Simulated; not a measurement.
# InSbCl: the cost of one run

Method: DFT PBE, scalar-relativistic, plane waves, PAW.

16 further runs of the same task are left out: 16 set aside as unsound or not needed.

**1. The starting structure**

It takes space group Cm (No. 8, monoclinic). Conventional cell: a = 8.126 Å, b = 4.691 Å, c = 22.767 Å, α = 90.00°, β = 90.00°, γ = 90.00°. Sb (site symmetry m) is surrounded by 3 In at 2.87 Å. Around In (site symmetry m) lie 4 Sb at 2.87 to 3.07 Å. Sb (site symmetry m) has 1 Cl at 1.90 Å as nearest neighbours. In (site symmetry m) has 4 Cl at 2.79 Å and 3 Sb at 2.81 Å as nearest neighbours. Cl (site symmetry m) is surrounded by 1 Cl at 2.00 Å and 2 In at 2.79 Å. Around Cl (site symmetry m) lie 1 Sb at 1.90 Å and 1 Cl at 2.00 Å.

Coordinates:

```
Sb In Cl
1.0
     4.69133    0.00000    0.00000
    -2.34567    4.06281    0.00000
     0.00000    0.00000   22.76667
Sb In Cl
2 2 2
Cartesian
  0.0000 0.0000 4.0000
  0.0000 2.7085 8.0243
  0.0000 2.7085 4.9576
  2.3457 1.3543 8.7667
  0.3068 -0.1771 9.8867
  2.0389 -1.1771 9.8867
```

This is the geometry of the first run shown, built on a cell relaxed beforehand with the same method.

**2. Plan of the line**

Atoms count from 1 in the order of the input.

Cl2 lies flat over one site of a rigid substrate while its bond length and height are varied.

The axes are (1) distance Cl5-Cl6: 8 values from 1.900 to 2.980 Å; (2) height of the Cl2 axis above the plane of In4: 8 values from 0.80 to 3.60 Å.

Nothing else is relaxed. Points are written as (first, second).

**3. Grid point (2.000 Å, 1.12 Å)**

A dipole layer in the vacuum cancels the field that periodic copies would set up if the slab's two faces differ.

Contents of input.yaml:

```yaml
crystal:
  lattice:
    - [4.6913338506, 0.0, 0.0]
    - [-2.3456669253, 4.0628142922, 0.0]
    - [0.0, 0.0, 22.7666730593]
  atoms:
    - { symbol: Sb, position: [0.0, 0.0, 0.1756954119] }
    - { symbol: In, position: [0.3333333333, 0.6666666667, 0.2177575309] }
    - { symbol: Sb, position: [0.3333333333, 0.6666666667, 0.3524581456] }
    - { symbol: In, position: [0.6666666667, 0.3333333333, 0.3850660585] }
    - { symbol: Cl, position: [0.0435992646, -0.0435992646, 0.4342607738] }
    - { symbol: Cl, position: [0.2897340687, -0.2897340687, 0.4342607738] }
basis:
  ecutwfc: 420
kpoints:
  mp_grid: { grid: [6, 6, 1] }
hamiltonian:
  xc: pbe
  pseudopotentials: { kind: paw, paw: { folder: soft_1 } }
scf:
  occupations: { method: gaussian, width: 0.1 }
output:
  forces: true
  eigenvalues: true
efield:
  axis: 3
  dipole_correction: true
  ramp_width: 0.04
```

Launch:

```
$ dft run input.yaml --threads 1 --pin off --max-ram 3072MiB --backend cpu --events-out ev --progress --plain --runs-dir out
```

**Question.** How long does this run take on 1 thread of Intel Xeon Platinum 8488C (Sapphire Rapids), shared host, and how much memory does it need?

About 18 s, with a peak of 0.64 GiB.
